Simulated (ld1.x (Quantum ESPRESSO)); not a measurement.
# Pt, ultrasoft: a sweep of the scale of all radii, part 2 of 2

One potential is built and tested. Then the scale of all radii is changed, to learn what it costs or gains.

ld1.x (Quantum ESPRESSO) 7.5; first potential LDA (PZ), fully relativistic. Earlier steps stand in the parts before.

## Step 6: Changed: scale of all radii = 1.05

Pt.in

```
 &input
   title='Pt', zed=78., rel=2, dft='PZ', iswitch=3,
   config='[Xe] 4f14 5d9 6s1 6p0', rel_dist='average',
   nld=5, rlderiv=4.75, eminld=-2.0, emaxld=5.0, deld=0.02
 /
 &inputp
   pseudotype=3, tm=.true., lloc=-2, rcloc=4.24,
   nlcc=.false.,
   which_augfun='PSQ', rmatch_augfun_nc=.true.,
   file_pseudopw='Pt.UPF', file_wfcaegen='ae.wfc', file_wfcncgen='nc.wfc', file_beta='beta', file_chi='chi', file_wfcusgen='us.wfc'
 /
6
6S  1  0   1.00   0.00  1.74  2.30  0.0
6S  1  0   0.00   1.30  1.74  2.30  0.0
6P  2  1   0.00   0.00  3.36  4.40  0.0
6P  2  1   0.00   1.95  3.36  4.40  0.0
5D  3  2   9.00   0.00  2.30  2.46  0.0
5D  3  2   0.00   0.45  2.30  2.46  0.0
 &test
   configts(1)='5d9 6s1 6p0'
 /
```

Command:

```sh
$ ld1.x < Pt.in > Pt.out
```

Output in Pt.out (without the banner and most projector matrices):

```text
     Program LD1 v.7.5
 state nlj           5           2   1.5000000000000000       not converged
 state nlj           5           2   2.5000000000000000       not converged
 state nlj           5           1  0.50000000000000000       not converged
 state nlj           5           1   1.5000000000000000       not converged
 state nlj           4           3   2.5000000000000000       not converged
 state nlj           4           3   3.5000000000000000       not converged
 state nlj           5           2   1.5000000000000000       not converged
 state nlj           5           2   2.5000000000000000       not converged
 state nlj           6           0  0.50000000000000000       not converged
 state nlj           6           1  0.50000000000000000       not converged
 state nlj           6           1   1.5000000000000000       not converged
 classical turning point too close to mesh           6           1           1
 classical turning point too close to mesh           6           1          -2
     [... all-electron run as in step 2 ...]


     --------------------- Generating US pseudopotential ---------------------

      Generating local potential from pseudized AE potential:
      Matching radius rcloc =   4.2400
      Enforcing V''(0)=0 (lloc=-2)

      Local pseudo, rcloc= 4.235 Estimated cut-off energy=     1.74 Ry

     Fully relativistic calculation: |psi|^2

     Wfc 6S LC norm =  0.99994273 SC norm =  0.00005708 missing  0.00000019

     Wfc 6P LC norm =  0.99997543 SC norm =  0.00002450 missing  0.00000007

     Wfc 6P LC norm =  0.99998267 SC norm =  0.00001623 missing  0.00000110

     Wfc 5D LC norm =  0.99980162 SC norm =  0.00019837 missing  0.00000000

     Wfc 5D LC norm =  0.99981967 SC norm =  0.00018029 missing  0.00000004
      Wfc-us  6S rcutus= 2.324  Estimated cut-off energy=     8.15 Ry
      Wfc-us  6S rcutus= 2.324  Estimated cut-off energy=    11.11 Ry
      Wfc-us  6P rcutus= 4.452  Estimated cut-off energy=     3.95 Ry
      Wfc-us  6P rcutus= 4.452  Estimated cut-off energy=     3.87 Ry
      Wfc-us  6P rcutus= 4.452  Estimated cut-off energy=     4.79 Ry
      Wfc-us  6P rcutus= 4.452  Estimated cut-off energy=     4.42 Ry
      Wfc-us  5D rcutus= 2.443  Estimated cut-off energy=    19.85 Ry
      Wfc-us  5D rcutus= 2.443  Estimated cut-off energy=    19.73 Ry
      Wfc-us  5D rcutus= 2.443  Estimated cut-off energy=    33.84 Ry
      Wfc-us  5D rcutus= 2.443  Estimated cut-off energy=    32.52 Ry

     Q pseudized with Bessel functions
     Expected ecutrho=     115.7894 due to l1=  0   l2=  2

     ------------------- End of pseudopotential generation -------------------

 state nlj           5           2   1.5000000000000000       not converged
 state nlj           5           2   2.5000000000000000       not converged
 state nlj           5           1  0.50000000000000000       not converged
 state nlj           5           1   1.5000000000000000       not converged
 state nlj           4           3   2.5000000000000000       not converged
 state nlj           4           3   3.5000000000000000       not converged
 state nlj           5           2   1.5000000000000000       not converged
 state nlj           5           2   2.5000000000000000       not converged
 state nlj           6           0  0.50000000000000000       not converged
 state nlj           6           1  0.50000000000000000       not converged
 state nlj           6           1   1.5000000000000000       not converged
 classical turning point too close to mesh           6           1           1
 classical turning point too close to mesh           6           1          -2
     [... all-electron run as in step 2 ...]


     Computing logarithmic derivative in   4.76864
     Computing logarithmic derivative in   4.76864
     Computing the partial wave expansion
     R is outside the sphere for l=    0 j= 0.50
     R is outside the sphere for l=    0 j= 0.50
     R is outside the sphere for l=    1 j= 0.50
     R is outside the sphere for l=    1 j= 0.50
     R is outside the sphere for l=    1 j= 1.50
     R is outside the sphere for l=    1 j= 1.50
     R is outside the sphere for l=    2 j= 1.50
     R is outside the sphere for l=    2 j= 1.50
     R is outside the sphere for l=    2 j= 2.50
     R is outside the sphere for l=    2 j= 2.50

     ---------------------- Testing the pseudopotential ----------------------

     Pt
     dirac relativistic calculation

     atomic number is 78.00   valence charge is 10.00
     dft =PZ   lsd =0 sic =0 latt =0  beta=0.20 tr2=1.0E-14
     mesh =1277 r(mesh) =  98.81913 xmin = -7.00 dx = 0.01250

     n l  j  nl             e AE (Ry)       e PS (Ry)    De AE-PS (Ry)
     3 2 1.5 5D   1( 3.60)       -0.53059       -0.53059        0.00000
     3 2 2.5 5D   1( 5.40)       -0.43222       -0.43222        0.00000
     1 0 0.5 6S   1( 1.00)       -0.43978       -0.43978        0.00000
     2 1 0.5 6P   1( 0.00)       -0.10191       -0.10191        0.00000
     2 1 1.5 6P   1( 0.00)       -0.06153       -0.06153        0.00000

     eps = 5.3E-15  iter =  2

     Etot =  -36872.877801 Ry,  -18436.438900 Ha, -501681.059916 eV
     Etotps =   -54.457627 Ry,     -27.228813 Ha,    -740.933756 eV

     Ekin =      17.851008 Ry,       8.925504 Ha,     242.875336 eV
     Encl =    -100.222748 Ry,     -50.111374 Ha,   -1363.599948 eV
     Ehrt =      52.468163 Ry,      26.234081 Ha,     713.865723 eV
     Ecxc =      -8.736211 Ry,      -4.368105 Ha,    -118.862206 eV
     Epseu=     -15.817839 Ry,      -7.908919 Ha,    -215.212660 eV

     ---------------------- End of pseudopotential test ----------------------
```

It took 3.6 s on 1 thread, shared host. (Generation and the later configuration tests together.)

The new file went through the configuration test as well (its log is not shown).

3 tests gave no usable energy difference (5d8 6s0 6p0; 5d7 6s0 6p0; 5d6 6s0 6p0).

Excitation and ionisation energies from 5d9 6s1 6p0, with the error of the potential.

| valence configuration | charge | ΔE all-electron (eV) | error AE − PS (meV) |
| --- | --- | --- | --- |
| 5d9 6s0 6p0 | +1 | 9.558 | +6.0 |
| 5d9 6s0 6p1 | 0 | 5.134 | +2.7 |
| 5d9.5 6s0.5 6p0 | 0 | -0.097 | -14 |
| 5d10 6s0 6p0 | 0 | 0.030 | -49 |

With this change the largest error in the tests that it solved is -49 meV (5d10 6s0 6p0) and the overlap operator is still not positive definite.

## Step 7: Changed: scale of all radii = 1.36

Pt.in

```
 &input
   title='Pt', zed=78., rel=2, dft='PZ', iswitch=3,
   config='[Xe] 4f14 5d9 6s1 6p0', rel_dist='average',
   nld=5, rlderiv=6.20, eminld=-2.0, emaxld=5.0, deld=0.02
 /
 &inputp
   pseudotype=3, tm=.true., lloc=-2, rcloc=5.50,
   nlcc=.false.,
   which_augfun='PSQ', rmatch_augfun_nc=.true.,
   file_pseudopw='Pt.UPF', file_wfcaegen='ae.wfc', file_wfcncgen='nc.wfc', file_beta='beta', file_chi='chi', file_wfcusgen='us.wfc'
 /
6
6S  1  0   1.00   0.00  2.24  2.98  0.0
6S  1  0   0.00   1.30  2.24  2.98  0.0
6P  2  1   0.00   0.00  4.34  5.70  0.0
6P  2  1   0.00   1.95  4.34  5.70  0.0
5D  3  2   9.00   0.00  2.98  3.18  0.0
5D  3  2   0.00   0.45  2.98  3.18  0.0
 &test
   configts(1)='5d9 6s1 6p0'
 /
```

Command:

```sh
$ ld1.x < Pt.in > Pt.out
```

The output, Pt.out (without the banner and most projector matrices):

```text
     Program LD1 v.7.5
 state nlj           5           2   1.5000000000000000       not converged
 state nlj           5           2   2.5000000000000000       not converged
 state nlj           5           1  0.50000000000000000       not converged
 state nlj           5           1   1.5000000000000000       not converged
 state nlj           4           3   2.5000000000000000       not converged
 state nlj           4           3   3.5000000000000000       not converged
 state nlj           5           2   1.5000000000000000       not converged
 state nlj           5           2   2.5000000000000000       not converged
 state nlj           6           0  0.50000000000000000       not converged
 state nlj           6           1  0.50000000000000000       not converged
 state nlj           6           1   1.5000000000000000       not converged
 classical turning point too close to mesh           6           1           1
 classical turning point too close to mesh           6           1          -2
     [... all-electron run as in step 2 ...]


     --------------------- Generating US pseudopotential ---------------------

      Generating local potential from pseudized AE potential:
      Matching radius rcloc =   5.5000
      Enforcing V''(0)=0 (lloc=-2)

      Local pseudo, rcloc= 5.437 Estimated cut-off energy=     1.05 Ry

     Fully relativistic calculation: |psi|^2

     Wfc 6S LC norm =  0.99994273 SC norm =  0.00005724 missing  0.00000003

     Wfc 6P LC norm =  0.99997543 SC norm =  0.00002453 missing  0.00000004

     Wfc 6P LC norm =  0.99998267 SC norm =  0.00001687 missing  0.00000046

     Wfc 5D LC norm =  0.99980162 SC norm =  0.00019838 missing  0.00000000

     Wfc 5D LC norm =  0.99981967 SC norm =  0.00018032 missing  0.00000000
      Wfc-us  6S rcutus= 2.984  Estimated cut-off energy=     5.36 Ry
      Wfc-us  6S rcutus= 2.984  Estimated cut-off energy=    10.60 Ry
      Wfc-us  6P rcutus= 5.716  Estimated cut-off energy=     2.48 Ry
      Wfc-us  6P rcutus= 5.716  Estimated cut-off energy=     2.43 Ry
      Wfc-us  6P rcutus= 5.716  Estimated cut-off energy=     4.72 Ry
      Wfc-us  6P rcutus= 5.716  Estimated cut-off energy=     4.41 Ry
      Wfc-us  5D rcutus= 3.216  Estimated cut-off energy=    11.70 Ry
      Wfc-us  5D rcutus= 3.216  Estimated cut-off energy=    11.62 Ry
      Wfc-us  5D rcutus= 3.216  Estimated cut-off energy=     9.69 Ry
      Wfc-us  5D rcutus= 3.216  Estimated cut-off energy=    21.09 Ry

     Q pseudized with Bessel functions
     Expected ecutrho=      77.1235 due to l1=  0   l2=  1

     ------------------- End of pseudopotential generation -------------------

 state nlj           5           2   1.5000000000000000       not converged
 state nlj           5           2   2.5000000000000000       not converged
 state nlj           5           1  0.50000000000000000       not converged
 state nlj           5           1   1.5000000000000000       not converged
 state nlj           4           3   2.5000000000000000       not converged
 state nlj           4           3   3.5000000000000000       not converged
 state nlj           5           2   1.5000000000000000       not converged
 state nlj           5           2   2.5000000000000000       not converged
 state nlj           6           0  0.50000000000000000       not converged
 state nlj           6           1  0.50000000000000000       not converged
 state nlj           6           1   1.5000000000000000       not converged
 classical turning point too close to mesh           6           1           1
 classical turning point too close to mesh           6           1          -2
     [... all-electron run as in step 2 ...]


     Computing logarithmic derivative in   6.20007
     Computing logarithmic derivative in   6.20007
     Computing the partial wave expansion
     R is outside the sphere for l=    0 j= 0.50
     R is outside the sphere for l=    0 j= 0.50
     R is outside the sphere for l=    1 j= 0.50
     R is outside the sphere for l=    1 j= 0.50
     R is outside the sphere for l=    1 j= 1.50
     R is outside the sphere for l=    1 j= 1.50
     R is outside the sphere for l=    2 j= 1.50
     R is outside the sphere for l=    2 j= 1.50
     R is outside the sphere for l=    2 j= 2.50
     R is outside the sphere for l=    2 j= 2.50

     ---------------------- Testing the pseudopotential ----------------------

     Pt
     dirac relativistic calculation

     atomic number is 78.00   valence charge is 10.00
     dft =PZ   lsd =0 sic =0 latt =0  beta=0.20 tr2=1.0E-14
     mesh =1277 r(mesh) =  98.81913 xmin = -7.00 dx = 0.01250

     n l  j  nl             e AE (Ry)       e PS (Ry)    De AE-PS (Ry)
     3 2 1.5 5D   1( 3.60)       -0.53059       -0.53059        0.00000
     3 2 2.5 5D   1( 5.40)       -0.43222       -0.43222        0.00000
     1 0 0.5 6S   1( 1.00)       -0.43978       -0.43978       -0.00000
     2 1 0.5 6P   1( 0.00)       -0.10191       -0.10191        0.00000
     2 1 1.5 6P   1( 0.00)       -0.06153       -0.06153        0.00000

     eps = 5.6E-17  iter =  3

     Etot =  -36872.877801 Ry,  -18436.438900 Ha, -501681.059916 eV
     Etotps =   -53.972265 Ry,     -26.986133 Ha,    -734.330081 eV

     Ekin =       6.909938 Ry,       3.454969 Ha,      94.014498 eV
     Encl =     -96.619786 Ry,     -48.309893 Ha,   -1314.579161 eV
     Ehrt =      51.955925 Ry,      25.977962 Ha,     706.896367 eV
     Ecxc =      -8.653469 Ry,      -4.326734 Ha,    -117.736438 eV
     Epseu=      -7.564873 Ry,      -3.782437 Ha,    -102.925347 eV

     ---------------------- End of pseudopotential test ----------------------
```

Run time: 1.9 s. Hardware: 1 thread, shared host. This counts the later configuration tests of the new file too.

The test run was repeated on this file; only its results are given.

7 tests gave no usable energy difference (5d9 6s0 6p0; 5d8 6s0 6p0; 5d7 6s0 6p0; 5d9 6s0 6p1; others); the test run stopped with "negative rho".

Compared with the first run, the overlap operator is still not positive definite.

## Step 8: All runs side by side

This closing draws on all 2 parts.

No cutoffs could be read for these potentials. Test errors are all-electron less pseudo. The phase difference is the largest within 1 Ry of zero, over the channels with partial waves. A dash means not determined. The table holds 5 more runs of the series, not printed above.

```tsv
scale of all radii	outcome	bound ghosts	largest test error (meV)	phase difference near zero (rad)	lowest overlap eigenvalue (Bessel basis)
0.77	failed: run_pseudo: Errors in PS-KS equation	–	–	–	–
0.89	failed: chargeps: negative rho	–	–	–	–
0.98	failed: chargeps: negative rho	–	–	–	–
1 (first)	generated, overlap not positive	not determined	-541 (4 tests unsolved)	0.010	-0.857
1.05	generated, overlap not positive	not determined	-49 (3 tests unsolved)	0.033	-0.535
1.19	generated, overlap not positive	not determined	none usable	0.204	-0.548
1.27	generated, overlap not positive	not determined	none usable	0.236	-1.721
1.36	generated, overlap not positive	not determined	none usable	1.696	-7.107
```

**Reading.** The overlap operator is not positive at every value. Generation fails at 0.77, 0.89, 0.98.

The first potential by itself. The overlap operator is not positive definite in s, so a plane-wave run would break down once the basis is large enough. By total energies transferability is poor: the largest error is 541 meV on 29.8 eV, for 5d8 6s0 6p0. The test run broke off, so later configurations gave nothing; the verdict rests on few tests.
